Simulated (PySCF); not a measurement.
# FeF₄ (-2): ligand-field states, part 2 of 3

PySCF 2.14.0. Atoms count from 0. Earlier steps stand in the parts before.

## 5. Ligand-field states: state-averaged CASSCF (angle to the S4 axis at 60°) in water

What the job is given:

```
{"job": {"kind": "lf", "basis": {"metal": "x2c-TZVPall", "ligand": "x2c-SVPall"}, "nevpt": true, "solvent": "water", "reuse": true}, "charge": -2, "metal": "Fe", "open_shell": "d6"}
Fe     0.000000     0.000000     0.000000
F      1.200250     1.200250     0.980000
F     -1.200250    -1.200250     0.980000
F     -1.200250     1.200250    -0.980000
F      1.200250    -1.200250    -0.980000
```

Level: state-averaged CASSCF of the metal d shell, SC-NEVPT2 on the averaged canonical orbitals, state-interaction spin-orbit coupling.

Log:

```text
basis functions 104, electrons 64, active (6e, 5o)
start from the orbitals of the previous structure
stage 1: DIIS on the effective Fock matrix, level shift 0.30
cycle   1  E = -1668.5622044796  dE = -1.669e+03  max|g| = 1.548e+00
cycle   2  E = -1669.3061071803  dE = -7.439e-01  max|g| = 2.652e-01
cycle   3  E = -1669.3728227402  dE = -6.672e-02  max|g| = 9.094e-02
cycle   4  E = -1669.3815974751  dE = -8.775e-03  max|g| = 5.044e-02
cycle   5  E = -1669.3871055872  dE = -5.508e-03  max|g| = 2.540e-02
cycle   6  E = -1669.3877377600  dE = -6.322e-04  max|g| = 1.415e-02
cycle   7  E = -1669.3879587066  dE = -2.209e-04  max|g| = 7.671e-03
cycle   8  E = -1669.3880556457  dE = -9.694e-05  max|g| = 4.512e-03
cycle   9  E = -1669.3880763067  dE = -2.066e-05  max|g| = 2.665e-03
cycle  10  E = -1669.3880810093  dE = -4.703e-06  max|g| = 1.458e-03
cycle  11  E = -1669.3880831592  dE = -2.150e-06  max|g| = 9.052e-04
cycle  12  E = -1669.3880835998  dE = -4.406e-07  max|g| = 5.067e-04
cycle  13  E = -1669.3880837255  dE = -1.257e-07  max|g| = 2.896e-04
cycle  14  E = -1669.3880837751  dE = -4.957e-08  max|g| = 1.601e-04
cycle  15  E = -1669.3880837916  dE = -1.653e-08  max|g| = 8.824e-05
cycle  16  E = -1669.3880837949  dE = -3.286e-09  max|g| = 4.700e-05
cycle  17  E = -1669.3880837960  dE = -1.120e-09  max|g| = 2.600e-05
cycle  18  E = -1669.3880837965  dE = -4.361e-10  max|g| = 1.355e-05
cycle  19  E = -1669.3880837966  dE = -1.226e-10  max|g| = 7.144e-06
converged average energy = -1669.3880837966

 mult deg   label        CASSCF/cm-1   NEVPT2/cm-1
   5   1   5A1                 0.0           0.0
   5   1   5B1              1628.3        1859.4
   5   2   5E               3316.5        3924.4
   5   1   5B2              6259.1        7336.7
   3   1   3A2             19521.4       17086.5
   3   2   3E              21148.3       19509.3
   3   2   3E              22508.1       20283.5
   3   1   3A1             22392.5       21287.1
   3   1   3B1             22771.0       21798.6
   3   1   3A2             24225.9       22273.6
   3   1   3B2             23969.2       22432.3
   3   1   3B1             26023.2       23431.6
   3   2   3E              25147.6       23932.1
   3   2   3E              26058.6       24678.4
   3   2   3E              27429.0       25400.1
   3   1   3A1             28005.4       25830.5
   3   1   3A2             27678.7       26801.7
   3   1   3B1             28913.8       26989.7
   3   2   3E              29253.3       27268.7
   1   1   1B2             30374.1       27703.5
   3   1   3B2             28939.8       27704.7
   3   1   3A2             29788.5       28125.2
   1   1   1B1             30585.4       28165.3
   3   1   3A1             30055.0       28212.8
   3   2   3E              31002.9       29518.8
   3   1   3A2             31305.9       29541.7
   1   2   1E              32282.0       30099.4
   1   1   1A1             32188.7       30129.3
   1   2   1E              32719.4       30381.8
   3   1   3B2             32115.2       30786.8
   3   2   3E              32199.8       30815.3
   1   1   1B2             33593.9       31469.0
   1   1   1A1             34061.6       31910.8
   1   1   1B1             33622.8       32100.3
   3   1   3B1             36466.7       32894.1
   1   1   1A2             35116.2       33509.2
   1   2   1E              36029.4       34448.7
   1   2   1E              35900.2       34586.1
   1   1   1A1             36921.5       34663.2
   3   1   3A1             38022.8       34925.7
   3   2   3E              38512.1       35283.7
   1   1   1B1             41468.5       35341.2
   3   1   3B2             38917.9       35821.8
   1   1   1B1             38279.1       36496.9
   1   1   1B2             38172.3       37362.0
   1   1   1A2             39374.8       38084.9
   1   1   1A1             40315.2       38252.9
   1   1   1A1             43878.3       39520.5
   1   2   1E              40675.6       39779.4
   1   2   1E              46571.4       41059.8
   1   1   1B2             47068.7       41730.2
   1   1   1A1             45390.5       42415.5
   1   2   1E              49935.8       44266.2
   1   1   1B2             52039.9       46805.6
   1   1   1B1             52467.9       47245.3
   1   1   1A2             53053.6       47945.8
   1   2   1E              53344.1       48286.1
   3   2   3E              59104.6       52158.4
   3   1   3A2             59697.2       52308.6
   3   2   3E              61187.5       54155.1

spin-orbit levels / cm-1
      0.00  x1  5A1 0.99
      9.56  x2  5A1 0.99
     38.19  x1  5A1 0.99
     38.37  x1  5A1 1.00
   1866.26  x1  5B1 0.99
   1866.54  x1  5B1 0.99
   1878.47  x2  5B1 0.99
   1882.96  x1  5B1 0.98
   3785.52  x2  5E 0.99
   3872.02  x1  5E 0.99
   3919.46  x1  5E 0.98
   3996.68  x2  5E 0.98
   4074.89  x1  5E 0.99
   4105.98  x1  5E 0.98
   4182.89  x2  5E 1.00
   7402.58  x1  5B2 0.99
   7405.32  x2  5B2 0.99
   7413.46  x2  5B2 0.99
  17091.51  x1  3A2 0.98
  17104.14  x2  3A2 0.99
  19503.11  x1  3E 0.98
  19540.03  x2  3E 0.99
  19541.51  x1  3E 0.99
  19542.15  x1  3E 0.99
  19566.03  x1  3E 1.00
  20083.99  x1  3E 0.99
  20096.33  x1  3E 0.99
  20321.38  x2  3E 0.96
  20469.75  x1  3E 0.93 3A2 0.04
  20565.04  x1  3E 0.99
```

Wall time 4.8 s (1 thread of Intel Xeon Platinum 8488C, shared host); peak memory 0.27 GiB.

In short:

```csv
quantity,value
spin-orbit constant ζ,400 cm⁻¹
```

Powder susceptibility:

```csv
T (K),χT (cm³ K/mol),μ(eff)
2,1.000,2.83
20,3.154,5.02
100,3.334,5.16
300,3.378,5.20
```

## 6. Ligand-field states: state-averaged CASSCF (angle to the S4 axis at 65°) in water

What the job is given:

```
{"job": {"kind": "lf", "basis": {"metal": "x2c-TZVPall", "ligand": "x2c-SVPall"}, "nevpt": true, "solvent": "water", "reuse": true}, "charge": -2, "metal": "Fe", "open_shell": "d6"}
Fe     0.000000     0.000000     0.000000
F      1.256079     1.256079     0.828332
F     -1.256079    -1.256079     0.828332
F     -1.256079     1.256079    -0.828332
F      1.256079    -1.256079    -0.828332
```

Method: state-averaged CASSCF of the metal d shell, SC-NEVPT2 on the averaged canonical orbitals, state-interaction spin-orbit coupling.

Log:

```text
basis functions 104, electrons 64, active (6e, 5o)
start from the orbitals of the previous structure
stage 1: DIIS on the effective Fock matrix, level shift 0.30
cycle   1  E = -1669.1613658083  dE = -1.669e+03  max|g| = 7.149e-01
cycle   2  E = -1669.3636247461  dE = -2.023e-01  max|g| = 1.250e-01
cycle   3  E = -1669.3809044395  dE = -1.728e-02  max|g| = 4.036e-02
cycle   4  E = -1669.3827963054  dE = -1.892e-03  max|g| = 2.376e-02
cycle   5  E = -1669.3843134594  dE = -1.517e-03  max|g| = 1.128e-02
cycle   6  E = -1669.3845867425  dE = -2.733e-04  max|g| = 5.814e-03
cycle   7  E = -1669.3846682572  dE = -8.151e-05  max|g| = 3.275e-03
cycle   8  E = -1669.3846844505  dE = -1.619e-05  max|g| = 1.859e-03
cycle   9  E = -1669.3846902379  dE = -5.787e-06  max|g| = 1.098e-03
cycle  10  E = -1669.3846916752  dE = -1.437e-06  max|g| = 6.581e-04
cycle  11  E = -1669.3846923890  dE = -7.138e-07  max|g| = 3.999e-04
cycle  12  E = -1669.3846925825  dE = -1.934e-07  max|g| = 2.303e-04
cycle  13  E = -1669.3846926335  dE = -5.105e-08  max|g| = 1.337e-04
cycle  14  E = -1669.3846926449  dE = -1.143e-08  max|g| = 7.532e-05
cycle  15  E = -1669.3846926499  dE = -4.922e-09  max|g| = 4.210e-05
cycle  16  E = -1669.3846926520  dE = -2.150e-09  max|g| = 3.158e-05
cycle  17  E = -1669.3846926529  dE = -9.256e-10  max|g| = 1.680e-05
cycle  18  E = -1669.3846926534  dE = -4.793e-10  max|g| = 9.618e-06
converged average energy = -1669.3846926534

 mult deg   label        CASSCF/cm-1   NEVPT2/cm-1
   5   1   5A1                 0.0           0.0
   5   1   5B1              3159.6        3678.9
   5   2   5E               3183.5        3877.7
   5   1   5B2              9035.4       10666.4
   3   1   3A2             18806.4       16013.9
   3   2   3E              20906.0       18879.7
   3   2   3E              22622.8       20819.2
   3   1   3A1             22722.6       21629.5
   3   1   3B1             23113.5       22096.6
   3   1   3B2             24519.4       22977.6
   3   1   3B1             25844.2       23356.1
   3   1   3A2             25156.9       23660.4
   3   2   3E              25852.2       24756.3
   3   2   3E              26211.4       24943.3
   3   1   3A1             28547.0       26432.5
   3   2   3E              28710.3       26720.6
   1   1   1B2             29715.9       26813.8
   3   2   3E              29201.4       27119.9
   1   1   1B1             30144.6       27473.8
   3   1   3B1             29541.2       27662.5
   3   1   3A2             28844.9       27853.0
   3   1   3B2             29886.6       28689.7
   1   2   1E              31734.0       29317.0
   3   1   3A2             30563.8       29329.7
   3   1   3A1             31488.6       29800.4
   1   1   1A1             32285.8       30083.7
   3   2   3E              31726.9       30289.2
   1   2   1E              33251.3       31064.2
   3   1   3A2             33169.5       31845.0
   1   1   1B2             33951.1       31938.6
   1   1   1A1             34130.6       31976.9
   3   2   3E              33377.4       32442.0
   3   1   3B2             33374.0       32518.0
   1   1   1B1             34270.1       32838.8
   3   1   3B1             37099.6       33764.4
   1   1   1A1             37259.2       34667.6
   1   1   1A2             35947.9       34725.7
   1   1   1B1             40653.5       34899.6
   1   2   1E              35995.5       34970.5
   1   2   1E              38001.1       36446.2
   3   2   3E              39531.8       36670.3
   3   1   3A1             40090.2       37626.1
   1   1   1B1             39711.2       37883.5
   1   1   1A2             39481.9       38148.2
   3   1   3B2             40723.9       38220.4
   1   1   1B2             40300.7       39877.5
   1   1   1A1             41684.9       40142.6
   1   2   1E              42021.6       41487.6
   1   2   1E              46994.9       41674.7
   1   1   1A1             44785.8       42261.1
   1   1   1B2             47460.9       42339.0
   1   2   1E              48857.5       43065.4
   1   1   1A1             47791.0       44010.0
   1   1   1B1             53026.5       47783.1
   1   1   1B2             53076.2       48128.8
   1   1   1A2             55106.7       50357.9
   1   2   1E              55136.6       50409.0
   3   2   3E              59046.0       52511.9
   3   1   3A2             60339.0       53101.0
   3   2   3E              61023.6       54154.8

spin-orbit levels / cm-1
      0.00  x1  5A1 0.99
      9.76  x2  5A1 0.99
     39.05  x1  5A1 1.00
     39.12  x1  5A1 1.00
   3534.86  x1  5B1 0.61 5E 0.39
   3539.64  x2  5B1 0.56 5E 0.44
   3654.62  x1  5B1 0.89 5E 0.11
   3658.18  x1  5B1 0.90 5E 0.09
   3805.88  x2  5E 0.84 5B1 0.16
   3832.76  x1  5E 0.99
   4040.29  x1  5E 0.61 5B1 0.39
   4048.90  x2  5E 0.72 5B1 0.28
   4068.94  x1  5E 0.89 5B1 0.11
   4097.34  x1  5E 0.90 5B1 0.09
   4139.29  x2  5E 0.99
  10722.95  x1  5B2 1.00
  10725.30  x2  5B2 1.00
  10732.29  x1  5B2 0.99
  10732.33  x1  5B2 0.99
  16012.10  x1  3A2 0.98
  16032.23  x2  3A2 0.99
  18748.27  x1  3E 0.98
  18820.31  x1  3E 0.99
  18952.99  x2  3E 0.98
  19035.99  x1  3E 0.99
  19061.64  x1  3E 0.98
  20734.39  x1  3E 0.99
  20737.69  x1  3E 0.99
  20837.11  x2  3E 0.98
  20929.79  x1  3E 0.97
```

It took 4.8 s on 1 thread of Intel Xeon Platinum 8488C, shared host; peak memory 0.27 GiB.

From this job:

```csv
quantity,value
spin-orbit constant ζ,400 cm⁻¹
```

Powder susceptibility:

```csv
T (K),χT (cm³ K/mol),μ(eff)
2,0.980,2.80
20,3.148,5.02
100,3.336,5.17
300,3.380,5.20
```

## 7. Ligand-field states: state-averaged CASSCF (angle to the S4 axis at 72°) in water

What the job is given:

```
{"job": {"kind": "lf", "basis": {"metal": "x2c-TZVPall", "ligand": "x2c-SVPall"}, "nevpt": true, "solvent": "water", "reuse": true}, "charge": -2, "metal": "Fe", "open_shell": "d6"}
Fe     0.000000     0.000000     0.000000
F      1.318097     1.318097     0.605673
F     -1.318097    -1.318097     0.605673
F     -1.318097     1.318097    -0.605673
F      1.318097    -1.318097    -0.605673
```

Method: state-averaged CASSCF of the metal d shell, SC-NEVPT2 on the averaged canonical orbitals, state-interaction spin-orbit coupling.

Log:

```text
basis functions 104, electrons 64, active (6e, 5o)
start from the orbitals of the previous structure
stage 1: DIIS on the effective Fock matrix, level shift 0.30
cycle   1  E = -1668.9434961268  dE = -1.669e+03  max|g| = 8.227e-01
cycle   2  E = -1669.3369375884  dE = -3.934e-01  max|g| = 1.975e-01
cycle   3  E = -1669.3701422415  dE = -3.320e-02  max|g| = 6.030e-02
cycle   4  E = -1669.3735877536  dE = -3.446e-03  max|g| = 3.818e-02
cycle   5  E = -1669.3767822686  dE = -3.195e-03  max|g| = 1.604e-02
cycle   6  E = -1669.3773095608  dE = -5.273e-04  max|g| = 9.100e-03
cycle   7  E = -1669.3774856013  dE = -1.760e-04  max|g| = 4.769e-03
cycle   8  E = -1669.3775314254  dE = -4.582e-05  max|g| = 2.756e-03
cycle   9  E = -1669.3775447393  dE = -1.331e-05  max|g| = 1.670e-03
cycle  10  E = -1669.3775482159  dE = -3.477e-06  max|g| = 9.285e-04
cycle  11  E = -1669.3775499883  dE = -1.772e-06  max|g| = 5.609e-04
cycle  12  E = -1669.3775504510  dE = -4.627e-07  max|g| = 3.155e-04
cycle  13  E = -1669.3775505879  dE = -1.370e-07  max|g| = 1.879e-04
cycle  14  E = -1669.3775506168  dE = -2.888e-08  max|g| = 1.082e-04
cycle  15  E = -1669.3775506304  dE = -1.359e-08  max|g| = 9.383e-05
cycle  16  E = -1669.3775506378  dE = -7.378e-09  max|g| = 5.057e-05
cycle  17  E = -1669.3775506415  dE = -3.748e-09  max|g| = 3.574e-05
cycle  18  E = -1669.3775506434  dE = -1.882e-09  max|g| = 2.034e-05
cycle  19  E = -1669.3775506440  dE = -5.762e-10  max|g| = 1.413e-05
cycle  20  E = -1669.3775506443  dE = -2.799e-10  max|g| = 8.472e-06
converged average energy = -1669.3775506443

 mult deg   label        CASSCF/cm-1   NEVPT2/cm-1
   5   1   5A1                 0.0           0.0
   5   2   5E               3000.2        3889.9
   5   1   5B1              5120.3        6079.3
   3   1   3A2             17658.2       14381.0
   5   1   5B2             12800.3       15281.6
   3   2   3E              19322.7       16771.4
   3   1   3B1             22025.8       20091.8
   3   2   3E              22901.3       21336.2
   3   1   3A1             23035.2       21965.2
   3   1   3B2             25114.4       23676.1
   3   1   3B1             25780.5       23902.7
   3   2   3E              26565.1       24912.9
   3   1   3A2             26116.1       25339.9
   1   1   1B2             28708.2       25446.6
   3   2   3E              26158.6       25596.5
   3   2   3E              28346.7       26278.3
   1   1   1B1             29406.8       26287.7
   3   1   3A1             29056.6       26971.7
   1   2   1E              30231.2       27545.1
   3   1   3A2             29353.8       27904.9
   3   1   3B2             29437.8       27972.9
   1   1   1A1             30952.6       28610.7
   3   2   3E              30822.9       28893.5
   3   1   3B1             30829.3       29241.7
   3   2   3E              32544.4       31092.8
   1   2   1E              33854.7       31459.6
   1   1   1A1             34160.6       31535.1
   3   1   3A1             33388.4       31991.9
   3   1   3A2             32609.4       32177.3
   1   1   1B2             34406.9       32562.1
   1   1   1B1             34702.7       33169.9
   1   1   1B1             38839.2       33224.2
   1   1   1A1             37504.5       34590.8
   1   2   1E              35971.9       35161.8
   3   1   3A2             35870.7       35235.9
   3   1   3B1             38314.9       35487.8
   3   2   3E              35692.5       35590.7
   1   1   1A2             36457.2       35780.1
   3   1   3B2             36337.2       36407.1
   1   2   1E              40162.1       38635.4
   1   1   1A2             40043.1       38716.0
   3   2   3E              41019.5       38805.0
   1   1   1B1             42090.4       40686.8
   3   1   3A1             43218.0       41753.8
   3   1   3B2             43547.5       41917.9
   1   2   1E              47177.0       42187.1
   1   1   1B2             42782.2       42537.0
   1   1   1B2             47422.2       42786.4
   1   2   1E              48195.1       43059.1
   1   1   1A1             44084.0       43227.7
   1   2   1E              43908.5       43481.5
   1   1   1A1             45703.3       44227.5
   1   1   1A1             51299.1       47967.3
   1   1   1B1             53679.5       48516.2
   1   1   1B2             55093.1       50759.7
   1   2   1E              57250.0       52980.7
   3   2   3E              59154.0       53012.0
   1   1   1A2             57719.5       53408.9
   3   1   3A2             61332.5       54467.7
   3   2   3E              61371.7       55359.3

spin-orbit levels / cm-1
      0.00  x1  5A1 0.99
      9.94  x2  5A1 0.99
     39.78  x1  5A1 1.00
     39.81  x1  5A1 1.00
   3732.32  x2  5E 0.99
   3825.86  x1  5E 0.98
   3845.50  x1  5E 0.99
   3940.02  x2  5E 0.99
   4030.71  x1  5E 1.00
   4061.94  x1  5E 0.98
   4153.87  x2  5E 1.00
   6110.15  x1  5B1 0.99
   6110.17  x1  5B1 0.99
   6146.94  x2  5B1 0.99
   6159.01  x1  5B1 0.99
  14357.75  x1  3A2 0.97 3E 0.03
  14390.17  x2  3A2 0.98
  15331.01  x1  5B2 1.00
  15332.40  x2  5B2 1.00
  15336.29  x1  5B2 0.99
  15336.47  x1  5B2 0.99
  16622.15  x1  3E 0.98
  16694.14  x1  3E 1.00
  16866.42  x2  3E 0.97
  16969.01  x1  3E 1.00
  17018.38  x1  3E 0.96 3A2 0.03
  20125.16  x2  3B1 0.97
  20130.40  x1  3B1 0.94 3E 0.05
  21241.84  x1  3E 0.99
  21313.38  x1  3E 0.95 3B1 0.05
```

Run time: 4.7 s. Hardware: 1 thread of Intel Xeon Platinum 8488C, shared host; peak memory 0.27 GiB.

Key values:

```csv
quantity,value
spin-orbit constant ζ,400 cm⁻¹
```

Powder susceptibility:

```csv
T (K),χT (cm³ K/mol),μ(eff)
2,0.961,2.77
20,3.138,5.01
100,3.331,5.16
300,3.375,5.20
```

[end of part 2 of 3]
